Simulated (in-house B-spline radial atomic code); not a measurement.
**Lv⁵⁹⁺: binding energies from hole states**

Aim: binding energies of the shells of Lv⁵⁹⁺, from runs with electrons taken out, set against the orbital energies of the parent.

Method: Dirac-Hartree-Fock, average of configuration, Fermi nucleus, basis-set limit. Code: in-house B-spline radial atomic code version 1.

## Step 1: The system

```
element       : livermorium (Z = 116)
charge        : +59
electrons     : 57
configuration : [Kr] 4d10 4f11
Hamiltonian   : Dirac-Coulomb
nucleus       : Fermi, rms radius 6.123 fm
```

The outer shells:

[Kr] 4d10 4f11
```
[Kr] core
4d [↑↓][↑↓][↑↓][↑↓][↑↓]
4f [↑↓][↑↓][↑↓][↑↓][↑ ][↑ ][↑ ]
```

The boxes draw the filling by Hund's rule, which heavy ions in jj coupling don't follow; these runs average over all states of the configuration.

The configuration is taken from the isoelectronic series, and need not be the lowest at this charge.

The run's settings:

```ini
Z = 116
electrons = 57.0
configuration = [Kr] 4d10 4f11
hamiltonian = dirac
method = hf
spin_polarised = False
nucleus = fermi
rms_radius = 6.122588435307758
mass_number = 293
atomic_mass = 293.204583
speed_of_light = 137.035999084
```

The reference is known from an earlier run: -49796.556632 hartree in all. Up to eight levels, counted from the top:

```tsv
orbital	occupation	energy (eV)	<r> (bohr)
3d5/2	6	-9636.43	0.1056
4s1/2	2	-6151.83	0.2107
4p1/2	2	-5894.09	0.2054
4p3/2	4	-4882.02	0.2453
4d3/2	4	-4480.37	0.2348
4d5/2	6	-4317.57	0.2449
4f5/2	4.71429	-3820.05	0.2212
4f7/2	6.28571	-3770.18	0.2259
```

## Step 2: The 3d5/2 hole

In configurations, a minus sign after the shell means j = l − 1/2 and a plus sign j = l + 1/2; the count of electrons follows.

The settings differ from step 1 so:

```diff
@@ -1,4 +1,4 @@
 Z = 116
-electrons = 57.0
-configuration = [Kr] 4d10 4f11
+electrons = 56.0
+configuration = 1s2 2s2 2p6 3s2 3p6 3d-4 3d+5 4s2 4p6 4d10 4f11
 hamiltonian = dirac
```

Results of the run (chosen fields of its result record, rounded):

```text
{
  "status": "converged",
  "scf [iteration, energy, orbital gradient]": [
    [1, -49217.2126588, 10.9],
    [2, -49431.5781641, 2.68],
    [3, -49441.3347998, 1.02],
    [4, -49442.8266193, 0.39],
    [5, -49443.075112, 0.0901],
    [6, -49443.0892318, 0.00137],
    [7, -49443.089235, 7.4e-06],
    [8, -49443.089235, 3.74e-07]
  ],
  "energy [hartree]": {"total": -49443.089235, "kinetic": 74766.5920463, "nuclear": -134136.844337, "coulomb": 10514.5996414, "exact_exchange": -587.43658538},
  "breit [hartree]": {"gaunt": 99.0227, "retardation": -9.703075, "frequency_dependence": -2.940757},
  "qed [hartree]": {"uehling": -40.57133, "wichmann_kroll": 2.605626},
  "recoil [hartree]": 0.04355188,
  "orbitals [hartree, bohr; first row names the columns]": [
    ["name", "occ", "eps", "<r>"],
    ["1s1/2", 2.0, -7910.0132, 0.0091512],
    ["2s1/2", 2.0, -1734.7518, 0.037448],
    ["2p1/2", 2.0, -1696.8723, 0.028677],
    ["2p3/2", 4.0, -1206.183, 0.04276],
    ["3s1/2", 2.0, -550.9309, 0.09945],
    ["3p1/2", 2.0, -532.30448, 0.091468],
    ["3p3/2", 4.0, -410.12674, 0.11601],
    ["3d3/2", 4.0, -381.08319, 0.098604],
    ["3d5/2", 5.0, -361.12703, 0.10554],
    ["4s1/2", 2.0, -230.65512, 0.2096],
    ["4p1/2", 2.0, -221.29903, 0.20416],
    ["4p3/2", 4.0, -183.51722, 0.24364],
    ["4d3/2", 4.0, -168.9625, 0.23265],
    ["4d5/2", 6.0, -162.78202, 0.2424],
    ["4f5/2", 4.7143, -144.8295, 0.21843],
    ["4f7/2", 6.2857, -142.8138, 0.22325]
  ],
  "sum_r [bohr^k]": {"-1": 1157.647, "1": 8.709658, "2": 1.96085},
  "energy_minus_base [hartree]": 353.467397
}
```

It took 0.77 s on 1 thread, shared host.

energy_minus_base is the energy less that of the reference run.

## Step 3: The 4s hole

The settings differ from step 2 so:

```diff
@@ -2,3 +2,3 @@
 electrons = 56.0
-configuration = 1s2 2s2 2p6 3s2 3p6 3d-4 3d+5 4s2 4p6 4d10 4f11
+configuration = 1s2 2s2 2p6 3s2 3p6 3d10 4s1 4p6 4d10 4f11
 hamiltonian = dirac
```

From the record:

```text
{
  "status": "converged",
  "scf [iteration, energy, orbital gradient]": [
    [1, -49356.8886143, 10.6],
    [2, -49559.7500184, 2.07],
    [3, -49568.9857452, 0.811],
    [4, -49570.3909984, 0.318],
    [5, -49570.6243097, 0.0701],
    [6, -49570.6376383, 0.00148],
    [7, -49570.6376422, 7.73e-06],
    [8, -49570.6376422, 2.54e-07]
  ],
  "energy [hartree]": {"total": -49570.6376422, "kinetic": 74723.0844012, "nuclear": -134315.74625, "coulomb": 10613.6817723, "exact_exchange": -591.657565375},
  "breit [hartree]": {"gaunt": 99.27364, "retardation": -9.752001, "frequency_dependence": -2.96009},
  "qed [hartree]": {"uehling": -40.33269, "wichmann_kroll": 2.591889},
  "recoil [hartree]": 0.04307033,
  "orbitals [hartree, bohr; first row names the columns]": [
    ["name", "occ", "eps", "<r>"],
    ["1s1/2", 2.0, -7906.9003, 0.0091509],
    ["2s1/2", 2.0, -1731.0181, 0.037456],
    ["2p1/2", 2.0, -1693.2442, 0.028675],
    ["2p3/2", 4.0, -1202.6987, 0.042778],
    ["3s1/2", 2.0, -548.42638, 0.099689],
    ["3p1/2", 2.0, -529.59434, 0.091643],
    ["3p3/2", 4.0, -408.27538, 0.11624],
    ["3d3/2", 4.0, -378.42511, 0.098921],
    ["3d5/2", 6.0, -358.7001, 0.10545],
    ["4s1/2", 1.0, -230.02822, 0.21008],
    ["4p1/2", 2.0, -220.12903, 0.20483],
    ["4p3/2", 4.0, -182.68527, 0.24455],
    ["4d3/2", 4.0, -168.20365, 0.23364],
    ["4d5/2", 6.0, -162.15007, 0.24372],
    ["4f5/2", 4.7143, -144.13019, 0.21975],
    ["4f7/2", 6.2857, -142.26488, 0.22432]
  ],
  "sum_r [bohr^k]": {"-1": 1159.181, "1": 8.638579, "2": 1.939607},
  "energy_minus_base [hartree]": 225.918989
}
```

Wall time 0.94 s (1 thread, shared host).

## Step 4: The 4p1/2 hole

The settings differ from step 3 so:

```diff
@@ -2,3 +2,3 @@
 electrons = 56.0
-configuration = 1s2 2s2 2p6 3s2 3p6 3d10 4s1 4p6 4d10 4f11
+configuration = 1s2 2s2 2p6 3s2 3p6 3d10 4s2 4p-1 4p+4 4d10 4f11
 hamiltonian = dirac
```

From the record:

```text
{
  "status": "converged",
  "scf [iteration, energy, orbital gradient]": [
    [1, -49366.6034711, 10.6],
    [2, -49569.3150555, 2.11],
    [3, -49578.4824602, 0.826],
    [4, -49579.8797557, 0.324],
    [5, -49580.1122888, 0.0698],
    [6, -49580.1254967, 0.00145],
    [7, -49580.1255005, 7.15e-06],
    [8, -49580.1255005, 2.81e-07]
  ],
  "energy [hartree]": {"total": -49580.1255005, "kinetic": 74731.459613, "nuclear": -134327.521358, "coulomb": 10608.0395952, "exact_exchange": -592.10335015},
  "breit [hartree]": {"gaunt": 99.03795, "retardation": -9.745731, "frequency_dependence": -2.979006},
  "qed [hartree]": {"uehling": -40.47559, "wichmann_kroll": 2.598445},
  "recoil [hartree]": 0.04373671,
  "orbitals [hartree, bohr; first row names the columns]": [
    ["name", "occ", "eps", "<r>"],
    ["1s1/2", 2.0, -7907.5212, 0.0091505],
    ["2s1/2", 2.0, -1731.3715, 0.037449],
    ["2p1/2", 2.0, -1693.3398, 0.028678],
    ["2p3/2", 4.0, -1202.926, 0.042775],
    ["3s1/2", 2.0, -548.69415, 0.099597],
    ["3p1/2", 2.0, -529.53189, 0.091721],
    ["3p3/2", 4.0, -408.41018, 0.11624],
    ["3d3/2", 4.0, -378.48693, 0.098897],
    ["3d5/2", 6.0, -358.81429, 0.10545],
    ["4s1/2", 2.0, -229.60049, 0.2102],
    ["4p1/2", 1.0, -220.64575, 0.20469],
    ["4p3/2", 4.0, -182.93311, 0.24435],
    ["4d3/2", 4.0, -168.00979, 0.23377],
    ["4d5/2", 6.0, -162.25885, 0.24361],
    ["4f5/2", 4.7143, -144.08548, 0.21972],
    ["4f7/2", 6.2857, -142.33266, 0.22426]
  ],
  "sum_r [bohr^k]": {"-1": 1159.288, "1": 8.642215, "2": 1.940833},
  "energy_minus_base [hartree]": 216.431131
}
```

Wall time 1.1 s (1 thread, shared host).

Radial density 4πr²n(r) and radial functions P(r) = rR(r):

```tsv
r (bohr)	4πr²n	4p3/2	4f7/2
0.000879	82.79	0.0129	0.0000
0.00126	113.8	0.0241	0.0000
0.00181	149.7	0.0450	0.0000
0.00261	185.9	0.0832	0.0000
0.00374	212.3	0.1490	0.0000
0.00538	219.2	0.2603	0.0001
0.00772	202.9	0.4326	0.0005
0.0111	180.4	0.6720	0.0020
0.0159	185.4	0.9322	0.0073
0.0229	222.2	1.0770	0.0254
0.0329	230.6	0.8400	0.0810
0.0472	195.7	0.0104	0.2323
0.0678	214.7	-1.1183	0.5816
0.0974	224.8	-1.3915	1.2076
0.140	152.1	0.1346	1.9541
0.201	158.1	2.0938	2.2650
0.289	96.21	2.0930	1.6801
0.415	13.54	0.7624	0.6723
0.595	0.2751	0.0888	0.1111
0.855	0.0003785	0.0021	0.0049
```

Clear maxima of the radial density (full grid of the record): 0.0054, 0.027, 0.081, 0.20 bohr.

## Step 5: The 4p3/2 hole

The settings differ from step 4 so:

```diff
@@ -2,3 +2,3 @@
 electrons = 56.0
-configuration = 1s2 2s2 2p6 3s2 3p6 3d10 4s2 4p-1 4p+4 4d10 4f11
+configuration = 1s2 2s2 2p6 3s2 3p6 3d10 4s2 4p-2 4p+3 4d10 4f11
 hamiltonian = dirac
```

From the record:

```text
{
  "status": "converged",
  "scf [iteration, energy, orbital gradient]": [
    [1, -49404.4763846, 13.6],
    [2, -49606.3592056, 2.14],
    [3, -49615.6023692, 0.818],
    [4, -49617.0060983, 0.32],
    [5, -49617.2384621, 0.0828],
    [6, -49617.2518442, 0.00144],
    [7, -49617.2518478, 1.2e-05],
    [8, -49617.2518478, 2.55e-07]
  ],
  "energy [hartree]": {"total": -49617.2518478, "kinetic": 74909.2904663, "nuclear": -134568.921488, "coulomb": 10636.1493257, "exact_exchange": -593.770152256},
  "breit [hartree]": {"gaunt": 99.40064, "retardation": -9.751985, "frequency_dependence": -2.903064},
  "qed [hartree]": {"uehling": -40.5573, "wichmann_kroll": 2.604576},
  "recoil [hartree]": 0.04316007,
  "orbitals [hartree, bohr; first row names the columns]": [
    ["name", "occ", "eps", "<r>"],
    ["1s1/2", 2.0, -7906.0823, 0.0091509],
    ["2s1/2", 2.0, -1730.5408, 0.037454],
    ["2p1/2", 2.0, -1692.6545, 0.028677],
    ["2p3/2", 4.0, -1202.1098, 0.042783],
    ["3s1/2", 2.0, -548.0704, 0.099635],
    ["3p1/2", 2.0, -529.12829, 0.091654],
    ["3p3/2", 4.0, -407.78579, 0.1164],
    ["3d3/2", 4.0, -377.95909, 0.098948],
    ["3d5/2", 6.0, -358.22449, 0.10549],
    ["4s1/2", 2.0, -229.34954, 0.21021],
    ["4p1/2", 2.0, -220.12348, 0.20492],
    ["4p3/2", 3.0, -182.73749, 0.24443],
    ["4d3/2", 4.0, -168.02838, 0.23381],
    ["4d5/2", 6.0, -161.84631, 0.24391],
    ["4f5/2", 4.7143, -143.88565, 0.22007],
    ["4f7/2", 6.2857, -141.98649, 0.22462]
  ],
  "sum_r [bohr^k]": {"-1": 1161.372, "1": 8.610266, "2": 1.924808},
  "energy_minus_base [hartree]": 179.304784
}
```

It took 0.76 s on 1 thread, shared host.

## Step 6: The 4d3/2 hole

The settings differ from step 5 so:

```diff
@@ -2,3 +2,3 @@
 electrons = 56.0
-configuration = 1s2 2s2 2p6 3s2 3p6 3d10 4s2 4p-2 4p+3 4d10 4f11
+configuration = 1s2 2s2 2p6 3s2 3p6 3d10 4s2 4p6 4d-3 4d+6 4f11
 hamiltonian = dirac
```

From the record:

```text
{
  "status": "converged",
  "scf [iteration, energy, orbital gradient]": [
    [1, -49420.1696577, 10.6],
    [2, -49621.3491593, 2.07],
    [3, -49630.4070731, 0.811],
    [4, -49631.7886463, 0.318],
    [5, -49632.018717, 0.0716],
    [6, -49632.0317668, 0.00141],
    [7, -49632.0317702, 7.22e-06],
    [8, -49632.0317702, 2.57e-07]
  ],
  "energy [hartree]": {"total": -49632.0317702, "kinetic": 74926.6532034, "nuclear": -134594.27023, "coulomb": 10630.0922337, "exact_exchange": -594.50697738},
  "breit [hartree]": {"gaunt": 99.48946, "retardation": -9.781028, "frequency_dependence": -2.952869},
  "qed [hartree]": {"uehling": -40.55748, "wichmann_kroll": 2.604737},
  "recoil [hartree]": 0.0432512,
  "orbitals [hartree, bohr; first row names the columns]": [
    ["name", "occ", "eps", "<r>"],
    ["1s1/2", 2.0, -7905.9587, 0.0091511],
    ["2s1/2", 2.0, -1730.7098, 0.037454],
    ["2p1/2", 2.0, -1692.6732, 0.028678],
    ["2p3/2", 4.0, -1202.358, 0.04278],
    ["3s1/2", 2.0, -548.27832, 0.099619],
    ["3p1/2", 2.0, -529.26058, 0.091652],
    ["3p3/2", 4.0, -408.01761, 0.11628],
    ["3d3/2", 4.0, -378.0251, 0.099047],
    ["3d5/2", 6.0, -358.42595, 0.10547],
    ["4s1/2", 2.0, -229.62551, 0.21023],
    ["4p1/2", 2.0, -219.96119, 0.20487],
    ["4p3/2", 4.0, -182.78833, 0.24448],
    ["4d3/2", 3.0, -168.10765, 0.23364],
    ["4d5/2", 6.0, -162.10067, 0.2438],
    ["4f5/2", 4.7143, -143.80144, 0.21991],
    ["4f7/2", 6.2857, -142.12418, 0.22455]
  ],
  "sum_r [bohr^k]": {"-1": 1161.59, "1": 8.618355, "2": 1.928553},
  "energy_minus_base [hartree]": 164.524861
}
```

It took 0.62 s on 1 thread, shared host.

## Step 7: The 4d5/2 hole

The settings differ from step 6 so:

```diff
@@ -2,3 +2,3 @@
 electrons = 56.0
-configuration = 1s2 2s2 2p6 3s2 3p6 3d10 4s2 4p6 4d-3 4d+6 4f11
+configuration = 1s2 2s2 2p6 3s2 3p6 3d10 4s2 4p6 4d-4 4d+5 4f11
 hamiltonian = dirac
```

From the record:

```text
{
  "status": "converged",
  "scf [iteration, energy, orbital gradient]": [
    [1, -49425.9265174, 11.0],
    [2, -49627.265137, 2.13],
    [3, -49636.3668015, 0.815],
    [4, -49637.7536046, 0.318],
    [5, -49637.9841575, 0.0749],
    [6, -49637.9972942, 0.00138],
    [7, -49637.9972975, 8.45e-06],
    [8, -49637.9972975, 2.37e-07]
  ],
  "energy [hartree]": {"total": -49637.9972975, "kinetic": 74945.1984922, "nuclear": -134625.137007, "coulomb": 10636.7601264, "exact_exchange": -594.818909502},
  "breit [hartree]": {"gaunt": 99.56473, "retardation": -9.781359, "frequency_dependence": -2.948316},
  "qed [hartree]": {"uehling": -40.55657, "wichmann_kroll": 2.604683},
  "recoil [hartree]": 0.0432499,
  "orbitals [hartree, bohr; first row names the columns]": [
    ["name", "occ", "eps", "<r>"],
    ["1s1/2", 2.0, -7905.6868, 0.0091511],
    ["2s1/2", 2.0, -1730.4883, 0.037455],
    ["2p1/2", 2.0, -1692.5057, 0.02868],
    ["2p3/2", 4.0, -1202.0902, 0.042781],
    ["3s1/2", 2.0, -548.14291, 0.099624],
    ["3p1/2", 2.0, -529.16159, 0.091653],
    ["3p3/2", 4.0, -407.87683, 0.11628],
    ["3d3/2", 4.0, -378.01527, 0.09894],
    ["3d5/2", 6.0, -358.22255, 0.10559],
    ["4s1/2", 2.0, -229.55438, 0.21026],
    ["4p1/2", 2.0, -220.19024, 0.20494],
    ["4p3/2", 4.0, -182.58834, 0.24456],
    ["4d3/2", 4.0, -168.0827, 0.2338],
    ["4d5/2", 5.0, -162.01711, 0.24377],
    ["4f5/2", 4.7143, -143.90479, 0.22006],
    ["4f7/2", 6.2857, -141.93352, 0.22457]
  ],
  "sum_r [bohr^k]": {"-1": 1161.856, "1": 8.610433, "2": 1.924333},
  "energy_minus_base [hartree]": 158.559334
}
```

It took 0.63 s on 1 thread, shared host.

## Step 8: The 4f hole

The settings differ from step 7 so:

```diff
@@ -2,3 +2,3 @@
 electrons = 56.0
-configuration = 1s2 2s2 2p6 3s2 3p6 3d10 4s2 4p6 4d-4 4d+5 4f11
+configuration = 1s2 2s2 2p6 3s2 3p6 3d10 4s2 4p6 4d10 4f10
 hamiltonian = dirac
```

From the record:

```text
{
  "status": "converged",
  "scf [iteration, energy, orbital gradient]": [
    [1, -49451.4787231, 10.6],
    [2, -49647.4253699, 2.0],
    [3, -49655.8325471, 0.788],
    [4, -49657.1285854, 0.311],
    [5, -49657.3480266, 0.0667],
    [6, -49657.3599173, 0.00124],
    [7, -49657.3599199, 6.59e-06],
    [8, -49657.3599199, 1.81e-07]
  ],
  "energy [hartree]": {"total": -49657.3599198, "kinetic": 74966.737988, "nuclear": -134659.361105, "coulomb": 10631.6175917, "exact_exchange": -596.35439428},
  "breit [hartree]": {"gaunt": 99.67145, "retardation": -9.801657, "frequency_dependence": -2.952573},
  "qed [hartree]": {"uehling": -40.55496, "wichmann_kroll": 2.604584},
  "recoil [hartree]": 0.04328016,
  "orbitals [hartree, bohr; first row names the columns]": [
    ["name", "occ", "eps", "<r>"],
    ["1s1/2", 2.0, -7905.3814, 0.0091511],
    ["2s1/2", 2.0, -1730.3041, 0.037459],
    ["2p1/2", 2.0, -1692.2496, 0.028682],
    ["2p3/2", 4.0, -1201.9791, 0.042789],
    ["3s1/2", 2.0, -548.34142, 0.09964],
    ["3p1/2", 2.0, -529.30737, 0.091673],
    ["3p3/2", 4.0, -408.09952, 0.1163],
    ["3d3/2", 4.0, -378.13937, 0.098961],
    ["3d5/2", 6.0, -358.44815, 0.10549],
    ["4s1/2", 2.0, -229.79783, 0.2102],
    ["4p1/2", 2.0, -220.34504, 0.20487],
    ["4p3/2", 4.0, -182.87349, 0.24441],
    ["4d3/2", 4.0, -168.1556, 0.23369],
    ["4d5/2", 6.0, -162.10904, 0.24376],
    ["4f5/2", 4.2857, -144.0939, 0.21981],
    ["4f7/2", 5.7143, -142.23412, 0.22437]
  ],
  "sum_r [bohr^k]": {"-1": 1162.151, "1": 8.627604, "2": 1.933949},
  "energy_minus_base [hartree]": 139.196712
}
```

Wall time 0.63 s (1 thread, shared host).

## Step 9: What the holes cost

| hole | ΔSCF (eV) | −ε of the parent (eV) | −ε less ΔSCF (eV) |
| --- | --- | --- | --- |
| 3d5/2 | 9618.34 | 9636.43 | 18.10 |
| 4s | 6147.57 | 6151.83 | 4.26 |
| 4p1/2 | 5889.39 | 5894.09 | 4.69 |
| 4p3/2 | 4879.13 | 4882.02 | 2.88 |
| 4d3/2 | 4476.95 | 4480.37 | 3.42 |
| 4d5/2 | 4314.62 | 4317.57 | 2.95 |
| 4f | 3787.74 | - | - |

**Reading.** Every ΔSCF value lies below −ε, since the other electrons relax into the hole: by 18.1 eV for 3d5/2 and 2.95 eV for 4d5/2. A dash stands where an open shell is averaged over j, so that no single parent level belongs to the hole. Values are for the free ion, measured from the vacuum level.
